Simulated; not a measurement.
# MoH3Pb: what a guessed cell relaxes into, part 2 of 3

Aim: relax a trial structure of MoH3Pb and see where it ends.

DFT PBE, scalar-relativistic, plane waves, PAW.

### 4 Final relaxation

The end of the coarse run is made exact in the group found at a tolerance of 0.06 Å and reduced to its primitive cell.

input.yaml

```yaml
crystal:
  lattice:
    - [3.8088451025, 0.0, 0.0]
    - [0.0, 3.8088451025, 0.0]
    - [0.0, 0.0, 3.8088451025]
  atoms:
    - { symbol: H, position: [0.0, 0.5, 0.5] }
    - { symbol: H, position: [0.5, 0.0, 0.5] }
    - { symbol: H, position: [0.5, 0.5, 0.0] }
    - { symbol: Mo, position: [0.5, 0.5, 0.5] }
    - { symbol: Pb, position: [0.0, 0.0, 0.0] }
basis:
  ecutwfc: 420
kpoints:
  mp_grid: { grid: [10, 10, 10] }
hamiltonian:
  xc: pbe
scf:
  occupations: { method: gaussian, width: 0.1 }
output:
  forces: true
  stress: true
  eigenvalues: true
relax:
  adjacent_minimum: "off"
  f_tol: 0.01
  max_steps: 80
  cell: { stress_tol: 0.05 }
```

On the command line:

```sh
> dft run input.yaml --threads 1 --pin off --max-ram 2048MiB --backend cpu --events-out ev --progress --plain --runs-dir out
```

What it wrote:

```text
Warning: RAYON_NUM_THREADS=1 ignored (pool sized by the plan → 1); use --threads N
Engine: dft, x86_64-unknown-linux-gnu
Pseudopotentials: kind: paw
Pseudopotential: H, paw, valence charge 1, recommended cutoff 420 eV (normal), H.paw
Pseudopotential: Mo, paw, valence charge 14, recommended cutoff 420 eV (normal), Mo.paw
Pseudopotential: Pb, paw, valence charge 14, recommended cutoff 420 eV (normal), Pb.paw
Functional definition: PBE
  parameter kappa = 0.804
  parameter beta = 0.06672455060314922
  exchange = pbe_x(kappa = kappa, mu = beta*pi^2/3)
  correlation = pbe_c(beta = beta)
Crystal: 5 atoms, lattice volume = 55.256 Å³
Basis set: ecut = 420 eV, 1045 PW (Γ), exchange–correlation on 54×54×54 points (8 copies of the dense FFT grid, shifted against one another)
Bands: 21, of which v1, the nominal top of the filled ones, is band 16 counted from 1 (15 counted from 0)
Symmetry: 48 space group operations
Space group: Pm-3m (ITA 221), of the structure as read, at distance tolerance 3.8e-5 Å
k-points: 56 of 1000
Non-local potential: H, projectors of the file, l = 0: 2, l = 1: 1
Non-local potential: Mo, projectors of the file, l = 0: 3, l = 1: 2, l = 2: 2, l = 3: 1
Non-local potential: Pb, projectors of the file, l = 0: 2, l = 1: 2, l = 2: 2, l = 3: 2
PAW form: soft (Blöchl's): semilocal exchange-correlation on the pseudo side does not see the compensation charge
PAW one-centre angular grid: H, 110 points (default); XC on 64 Gauss nodes
PAW one-centre angular grid: Mo, 590 points (default); XC on 64 Gauss nodes
PAW one-centre angular grid: Pb, 590 points (default); XC on 64 Gauss nodes
Initial density: superposition of atomic densities (neutral atoms: chi_scale 0, normalization atom), corrected by the library's trained network
Initial wavefunctions: pseudopotential atomic-orbital guess
Functional: x = pbe(κ = 0.804, μ = 0.2195149727645171), c = pbe(β = 0.06672455060314922)
SCF iter   1: F=—  HF=-16907.956063 eV  |F-HF|=—  |Δ(HF+E_count)|=         —  Δρ=7.14e-3  dr2=8.86e-3  ethr=1.77e-3  ⟨swp⟩=6.1  Hψ=5571  notcnv=0
preconditioner: auto → Kerker (q_TF=auto, 2.478 Å⁻¹)  [metal: Δε(μ)=0.036 eV  Ē_g=12.750 eV  σ=0.100 eV  W_gap=0.20  n_scr=18 (ndim 8)  ℏωp=24.0 eV  f_vac=0.000  D(μ)=4.00/eV (n_scr^D=32)]
SCF iter   2: F=—  HF=-16907.957679 eV  |F-HF|=—  |Δ(HF+E_count)|=   1.62e-3  Δρ=4.04e-3  dr2=2.87e-3  ethr=2.86e-5  ⟨swp⟩=1.8  Hψ=1764  notcnv=0
SCF iter   3: F=—  HF=-16907.957894 eV  |F-HF|=—  |Δ(HF+E_count)|=   2.15e-4  Δρ=3.09e-4  dr2=3.52e-5  ethr=9.25e-6  ⟨swp⟩=2.2  Hψ=1931  notcnv=0
SCF iter   4: F=—  HF=-16907.957933 eV  |F-HF|=—  |Δ(HF+E_count)|=   3.92e-5  Δρ=5.45e-5  dr2=1.06e-6  ethr=1.14e-7  ⟨swp⟩=2.0  Hψ=1469  notcnv=0
SCF iter   5: F=—  HF=-16907.957934 eV  |F-HF|=—  |Δ(HF+E_count)|=   5.33e-7  Δρ=1.26e-5  dr2=1.00e-7  ethr=3.42e-9  ⟨swp⟩=2.1  Hψ=1487  notcnv=0
SCF iter   6: F=-16907.957934 eV  HF=-16907.957934 eV  |F-HF|=6.18e-10  |Δ(HF+E_count)|=   4.34e-8  Δρ=2.55e-6  dr2=4.51e-9  ethr=3.23e-10  ⟨swp⟩=6.9  Hψ=4784  notcnv=0
SCF 1 converged in 6 iterations: F = -16907.957934 eV  dr2 = 4.51e-9
relax step   1: F+E_penalty+E_count = -16907.95793404 eV  Δ(F+E_penalty+E_count) = +0.000e0 eV  max|allowed force component| = 4.695e-29 eV/Å  Δτ_max = 0.0000 Å  P = -1.935 GPa  Ω = 55.256 Å³  (6 SCF iters, dr2 threshold 1.00e-7 eV, accepted)
Crystal: 5 atoms, lattice volume = 52.980 Å³
Basis set: ecut = 420 eV, 1021 PW (Γ), exchange–correlation on 54×54×54 points (8 copies of the dense FFT grid, shifted against one another)
Initial density: handed on by an earlier stage of this run
Initial wavefunctions: those handed on with the density
iter 1 solved again at ethr=1.98e-5 eV; its pass at ethr=3.10e-3 eV (dr2=6.14e-3 eV) is discarded
SCF iter   1: F=—  HF=-16907.962431 eV  |F-HF|=—  |Δ(HF+E_count)|=         —  Δρ=3.48e-3  dr2=6.14e-3  ethr=1.98e-5  ⟨swp⟩=1.0  Hψ=7464  notcnv=0
preconditioner: auto → Kerker (q_TF=auto, 2.495 Å⁻¹)  [metal: Δε(μ)=0.058 eV  Ē_g=12.930 eV  σ=0.100 eV  W_gap=0.32  n_scr=18 (ndim 8)  ℏωp=24.5 eV  f_vac=0.000  D(μ)=3.51/eV (n_scr^D=32)]
SCF iter   2: F=—  HF=-16907.961156 eV  |F-HF|=—  |Δ(HF+E_count)|=   1.27e-3  Δρ=2.12e-3  dr2=2.49e-3  ethr=1.98e-5  ⟨swp⟩=1.0  Hψ=1176  notcnv=0
SCF iter   3: F=—  HF=-16907.960297 eV  |F-HF|=—  |Δ(HF+E_count)|=   8.60e-4  Δρ=2.62e-4  dr2=5.24e-5  ethr=8.04e-6  ⟨swp⟩=2.0  Hψ=1407  notcnv=0
SCF iter   4: F=—  HF=-16907.960326 eV  |F-HF|=—  |Δ(HF+E_count)|=   2.92e-5  Δρ=9.75e-5  dr2=5.05e-6  ethr=1.69e-7  ⟨swp⟩=2.1  Hψ=1451  notcnv=0
iter 5 did not close the SCF: its close was put off for the readings that it lacked (scf_convergence_deferred on its scf_iter line)
SCF iter   5: F=-16907.960326 eV  HF=-16907.960326 eV  |F-HF|=4.15e-8  |Δ(HF+E_count)|=   5.05e-8  Δρ=1.29e-5  dr2=1.09e-7  ethr=1.63e-8  ⟨swp⟩=2.5  Hψ=1774  notcnv=0
SCF iter   6: F=-16907.960326 eV  HF=-16907.960326 eV  |F-HF|=5.89e-10  |Δ(HF+E_count)|=   1.90e-8  Δρ=3.52e-6  dr2=3.11e-9  ethr=3.53e-10  ⟨swp⟩=3.2  Hψ=5128  notcnv=0
SCF 2 converged in 6 iterations: F = -16907.960326 eV  dr2 = 3.11e-9
relax step   2: F+E_penalty+E_count = -16907.96032582 eV  Δ(F+E_penalty+E_count) = -2.392e-3 eV  max|allowed force component| = 1.320e-29 eV/Å  Δτ_max = 0.0000 Å  P = +2.011 GPa  Ω = 52.980 Å³  energy of the carried Pulay correction = +1.898e-3 eV  (6 SCF iters, dr2 threshold 5.00e-7 eV, accepted)
Crystal: 5 atoms, lattice volume = 54.116 Å³
iter 1 solved again at ethr=4.74e-6 eV; its pass at ethr=3.10e-3 eV (dr2=1.47e-3 eV) is discarded
SCF iter   1: F=—  HF=-16907.966672 eV  |F-HF|=—  |Δ(HF+E_count)|=         —  Δρ=1.78e-3  dr2=1.69e-3  ethr=4.74e-6  ⟨swp⟩=2.3  Hψ=6900  notcnv=0
preconditioner: auto → Kerker (q_TF=auto, 2.486 Å⁻¹)  [metal: Δε(μ)=0.055 eV  Ē_g=12.865 eV  σ=0.100 eV  W_gap=0.30  n_scr=18 (ndim 8)  ℏωp=24.2 eV  f_vac=0.000  D(μ)=3.77/eV (n_scr^D=32)]
SCF iter   2: F=—  HF=-16907.966323 eV  |F-HF|=—  |Δ(HF+E_count)|=   3.48e-4  Δρ=1.08e-3  dr2=6.85e-4  ethr=4.74e-6  ⟨swp⟩=1.0  Hψ=1177  notcnv=0
SCF iter   3: F=—  HF=-16907.966085 eV  |F-HF|=—  |Δ(HF+E_count)|=   2.38e-4  Δρ=1.37e-4  dr2=1.57e-5  ethr=2.21e-6  ⟨swp⟩=2.0  Hψ=1393  notcnv=0
SCF iter   4: F=—  HF=-16907.966123 eV  |F-HF|=—  |Δ(HF+E_count)|=   3.80e-5  Δρ=5.97e-5  dr2=1.91e-6  ethr=5.06e-8  ⟨swp⟩=2.0  Hψ=1469  notcnv=0
iter 5 did not close the SCF: its close was put off for the readings that it lacked (scf_convergence_deferred on its scf_iter line)
SCF iter   5: F=-16907.966123 eV  HF=-16907.966123 eV  |F-HF|=6.15e-9  |Δ(HF+E_count)|=   5.84e-8  Δρ=8.35e-6  dr2=3.30e-8  ethr=6.18e-9  ⟨swp⟩=2.5  Hψ=1774  notcnv=0
SCF iter   6: F=-16907.966123 eV  HF=-16907.966123 eV  |F-HF|=6.84e-10  |Δ(HF+E_count)|=   8.17e-9  Δρ=1.93e-6  dr2=1.65e-9  ethr=1.06e-10  ⟨swp⟩=3.4  Hψ=4520  notcnv=0
SCF 3 converged in 6 iterations: F = -16907.966123 eV  dr2 = 1.65e-9
relax step   3: F+E_penalty+E_count = -16907.96612294 eV  Δ(F+E_penalty+E_count) = -5.797e-3 eV  max|allowed force component| = 8.484e-30 eV/Å  Δτ_max = 0.0000 Å  P = -0.068 GPa  Ω = 54.116 Å³  energy of the carried Pulay correction = +9.407e-4 eV  (6 SCF iters, dr2 threshold 5.00e-7 eV, accepted)
Crystal: 5 atoms, lattice volume = 54.078 Å³
iter 1 solved again at ethr=5.02e-9 eV; its pass at ethr=3.10e-3 eV (dr2=1.56e-6 eV) is discarded
SCF iter   1: F=—  HF=-16907.966128 eV  |F-HF|=—  |Δ(HF+E_count)|=         —  Δρ=5.69e-5  dr2=1.76e-6  ethr=5.02e-9  ⟨swp⟩=2.6  Hψ=6412  notcnv=0
preconditioner: auto → Kerker (q_TF=auto, 2.487 Å⁻¹)  [metal: Δε(μ)=0.055 eV  Ē_g=12.852 eV  σ=0.100 eV  W_gap=0.30  n_scr=18 (ndim 8)  ℏωp=24.2 eV  f_vac=0.000  D(μ)=3.74/eV (n_scr^D=32)]
SCF iter   2: F=—  HF=-16907.966163 eV  |F-HF|=—  |Δ(HF+E_count)|=   3.45e-5  Δρ=3.69e-5  dr2=7.64e-7  ethr=5.02e-9  ⟨swp⟩=2.1  Hψ=1393  notcnv=0
SCF iter   3: F=—  HF=-16907.966163 eV  |F-HF|=—  |Δ(HF+E_count)|=   2.62e-7  Δρ=5.66e-6  dr2=1.62e-8  ethr=2.47e-9  ⟨swp⟩=2.0  Hψ=1406  notcnv=0
iter 4 did not close the SCF: its close was put off for the readings that it lacked (scf_convergence_deferred on its scf_iter line)
SCF iter   4: F=-16907.966163 eV  HF=-16907.966163 eV  |F-HF|=2.17e-9  |Δ(HF+E_count)|=  2.87e-10  Δρ=2.92e-6  dr2=4.82e-9  ethr=5.24e-11  ⟨swp⟩=1.9  Hψ=1358  notcnv=0
iter 5 did not close the SCF: its close was put off for the readings that it lacked (scf_convergence_deferred on its scf_iter line)
SCF iter   5: F=-16907.966163 eV  HF=-16907.966163 eV  |F-HF|=7.28e-12  |Δ(HF+E_count)|=  2.15e-10  Δρ=3.74e-7  dr2=5.56e-11  ethr=1.56e-11  ⟨swp⟩=2.6  Hψ=1753  notcnv=0
SCF iter   6: F=-16907.966163 eV  HF=-16907.966163 eV  |F-HF|=0.00e0  |Δ(HF+E_count)|=  1.82e-11  Δρ=1.01e-7  dr2=2.70e-12  ethr=1.00e-12  ⟨swp⟩=2.5  Hψ=3327  notcnv=0
SCF 4 converged in 6 iterations: F = -16907.966163 eV  dr2 = 2.70e-12
relax step   4: F+E_penalty+E_count = -16907.96616260 eV  Δ(F+E_penalty+E_count) = -3.966e-5 eV  max|allowed force component| = 1.089e-29 eV/Å  Δτ_max = 0.0000 Å  P = -0.002 GPa  Ω = 54.078 Å³  energy of the carried Pulay correction = +9.722e-4 eV  (6 SCF iters, dr2 threshold 1.14e-8 eV, accepted)
Initial wavefunctions: pseudopotential atomic-orbital guess (no wavefunctions were taken with the density)
iter 1 solved again at ethr=2.24e-8 eV; its pass at ethr=3.10e-3 eV (dr2=6.95e-6 eV) is discarded
SCF iter   1: F=—  HF=-16907.965210 eV  |F-HF|=—  |Δ(HF+E_count)|=         —  Δρ=6.32e-5  dr2=3.01e-7  ethr=2.24e-8  ⟨swp⟩=4.0  Hψ=9149  notcnv=0
preconditioner: auto → Kerker (q_TF=auto, 2.487 Å⁻¹)  [metal: Δε(μ)=0.055 eV  Ē_g=12.853 eV  σ=0.100 eV  W_gap=0.30  n_scr=18 (ndim 8)  ℏωp=24.2 eV  f_vac=0.000  D(μ)=3.74/eV (n_scr^D=32)]
SCF iter   2: F=—  HF=-16907.965246 eV  |F-HF|=—  |Δ(HF+E_count)|=   3.57e-5  Δρ=3.31e-5  dr2=7.08e-8  ethr=9.71e-10  ⟨swp⟩=2.0  Hψ=1981  notcnv=0
SCF iter   3: F=—  HF=-16907.965246 eV  |F-HF|=—  |Δ(HF+E_count)|=   2.74e-7  Δρ=3.38e-6  dr2=1.24e-9  ethr=2.28e-10  ⟨swp⟩=3.0  Hψ=2154  notcnv=0
SCF iter   4: F=—  HF=-16907.965246 eV  |F-HF|=—  |Δ(HF+E_count)|=   2.78e-9  Δρ=5.17e-7  dr2=7.68e-11  ethr=3.99e-12  ⟨swp⟩=2.0  Hψ=1473  notcnv=0
iter 5 did not close the SCF: its close was put off for the readings that it lacked (scf_convergence_deferred on its scf_iter line)
SCF iter   5: F=-16907.965246 eV  HF=-16907.965246 eV  |F-HF|=7.28e-12  |Δ(HF+E_count)|=  2.18e-11  Δρ=1.23e-7  dr2=6.78e-12  ethr=1.00e-12  ⟨swp⟩=1.0  Hψ=1177  notcnv=0
SCF iter   6: F=-16907.965246 eV  HF=-16907.965246 eV  |F-HF|=7.28e-12  |Δ(HF+E_count)|=  3.64e-12  Δρ=4.21e-8  dr2=6.51e-13  ethr=1.00e-12  ⟨swp⟩=3.6  Hψ=4376  notcnv=0
SCF 5 converged in 6 iterations: F = -16907.965246 eV  dr2 = 6.51e-13
relax step   5: F+E_penalty+E_count = -16907.96524624 eV  Δ(F+E_penalty+E_count) = +9.164e-4 eV  max|allowed force component| = 3.445e-30 eV/Å  Δτ_max = 0.0000 Å  P = -0.013 GPa  Ω = 54.078 Å³  stress off target by 1.32e-2 GPa  SCF on the basis re-selected at this cell (its energy is not comparable with the rows above)  (6 SCF iters)
basis re-selected at this cell: Δ(F+E_penalty+E_count) = +9.164e-4 eV, ΔP = -0.011 GPa vs the last step (what re-selecting the basis moved, of the pressure what is left beyond the Pulay correction that the steps carried, after the strain that the cell walked since its last selection, with what the two solves' SCF thresholds leave and, on support functions, any second-order correction that the steps lacked; it is no measure of the basis error at this ecutwfc). This SCF's stress stands 1.32e-2 GPa from its target on what of the cell is left free (relax.cell.stress_tol is 5.00e-2 GPa) and its largest allowed force component is 3.44e-30 eV/Å (relax.f_tol is 1.00e-2 eV/Å): within both
SCF converged after 6 iterations
Free energy (F): -16907.965246 eV
Harris-Foulkes:  -16907.965246 eV  (|F-HF|=7.28e-12)
Internal energy: -16907.946537 eV  (E = F + TS)
E sigma→0 (E₀):  -16907.955892 eV
Entropy (-TS):   -0.018709 eV (-3.742 meV/atom)
Fermi energy:    12.740165 eV
--- Per-component energies (eV) ---
  E_band       = -161.468594
  E_kinetic    = 771.564416
  E_local      = -2027.440846  (includes V_loc(G=0)·N_el)
  E_nonlocal   = 499.026003
  E_hartree    = 736.129060
  E_xc         = -431.097977
  E_vxc        = -396.249993  (∫ρ·V_xc dr)
  E_paw        = -13608.672586  (= ΣΔE_a)
  E_vpaw       = -480.622766  (= ΣTr[D̂ρ^β])
  E_aug_tail   = -0.003504  (compensation charges beyond the density's cutoff)
  E_ewald      = -2847.451103
  E_smearing   = -0.018709  (= −TS)
  E_closure    = 0.000000  (closes the sum)
  Σ components = -16907.965246   (vs F -16907.965246, Δ=0.00e0)
--- Forces (eV/Å), atoms counted from 1 ---
  atom   1  H     -0.00000000    -0.00000000    -0.00000000
  atom   2  H      0.00000000    -0.00000000     0.00000000
  atom   3  H     -0.00000000    -0.00000000    -0.00000000
  atom   4  Mo     0.00000000     0.00000000     0.00000000
  atom   5  Pb     0.00000000     0.00000000    -0.00000000
  max |Σ_I F_I| component: 3.81e-30 eV/Å
--- Stress (GPa, compression-positive) ---
       -0.013249       0.000000       0.000000
        0.000000      -0.013249      -0.000000
        0.000000      -0.000000      -0.013249
  P = ⅓ Tr σ = -0.0132 GPa (-0.132 kbar)
--- Band table (eV; the first three rows and the last of 56) ---
  k-point 0: bands = ["-48.1373", "-22.2435", "-22.2435", "-22.2435", "-4.2438", "-4.2438", "-4.0897", "-4.0897", "-4.0897", "1.0205", "6.7944", "6.7944", "10.9123", "12.9361", "12.9361", "12.9361", "13.9143", "13.9143", "13.9143", "20.1208", "20.1208"]
  k-point 1: bands = ["-48.1371", "-22.2496", "-22.2432", "-22.2432", "-4.2417", "-4.2307", "-4.0934", "-4.0934", "-4.0890", "1.1351", "6.7983", "6.8083", "10.4594", "12.5693", "12.5693", "12.9344", "14.2984", "14.4030", "14.4030", "20.0484", "20.0847"]
  k-point 2: bands = ["-48.1365", "-22.2656", "-22.2425", "-22.2425", "-4.2360", "-4.1964", "-4.1031", "-4.1031", "-4.0872", "1.4738", "6.6681", "6.8086", "9.8550", "12.0543", "12.0543", "12.9299", "14.7726", "15.2890", "15.2890", "19.4522", "19.9349"]
  k-point 55: bands = ["-48.1302", "-22.2992", "-22.2992", "-22.2992", "-4.1923", "-4.1923", "-4.1923", "-4.0157", "-4.0157", "5.9335", "8.9827", "8.9827", "8.9827", "9.1506", "9.1506", "9.1506", "13.0468", "13.0468", "15.9016", "16.5794", "16.5794"]
--- Relaxed structure (4 steps of the walk, 4 accepted, 1 SCFs on fresh bases) ---
  F+E_penalty+E_count = -16907.96524624 eV   max|allowed force component| = 3.445e-30 eV/Å   (the final SCF, on the basis selected at the relaxed cell)
  cell:  # Å, volume = 54.0782 Å³
    - [3.7815879629110816, -8.9876730738071e-34, 0.0]
    - [-1.6691392851356043e-33, 3.7815879629110816, 0.0]
    - [-3.851859888774472e-34, 0.0, 3.7815879629110816]
  atoms:
    - { symbol: H, position: [-3.845021756165301e-36, 0.5, 0.5] }
    - { symbol: H, position: [0.5, 1.297036448604441e-36, 0.5] }
    - { symbol: H, position: [0.5, 0.5, 9.480875563385431e-37] }
    - { symbol: Mo, position: [0.5, 0.5, 0.5] }
    - { symbol: Pb, position: [2.6704466170192656e-35, -2.8310947867948685e-37, -6.320583708878911e-37] }
```

Run time: 26 s. Hardware: 1 thread of Intel Xeon Platinum 8488C (Sapphire Rapids), shared host; peak memory 0.43 GiB.

Relaxation path:

```
step  energy from step 1 (eV/cell)  largest force component (eV/Å)  pressure (GPa)  volume (Å³)
   1                        0.0000                          0.0000           -1.94        55.26
   2                       -0.0024                          0.0000            2.01        52.98
   3                       -0.0082                          0.0000           -0.07        54.12
   4                       -0.0082                          0.0000            0.00        54.08
   5                       -0.0073                          0.0000           -0.01        54.08
```

Step 1 is the start. Step 5 repeats the geometry before it on a plane-wave basis chosen anew for that cell, so its energy need not be comparable with the rows above.

|  | before | after | change |
| --- | --- | --- | --- |
| a (Å) | 3.809 | 3.782 | -0.7 % |
| b (Å) | 3.809 | 3.782 | -0.7 % |
| c (Å) | 3.809 | 3.782 | -0.7 % |
| volume (Å³/atom) | 11.05 | 10.82 | -2.1 % |
| shortest distance (Å) | 1.904 | 1.891 | -0.7 % |
| space group (0.01 Å) | Pm-3m | Pm-3m | same |

Forces and stress were held to the start's 48 operations: a distortion of lower symmetry was not tested.

[end of part 2 of 3]
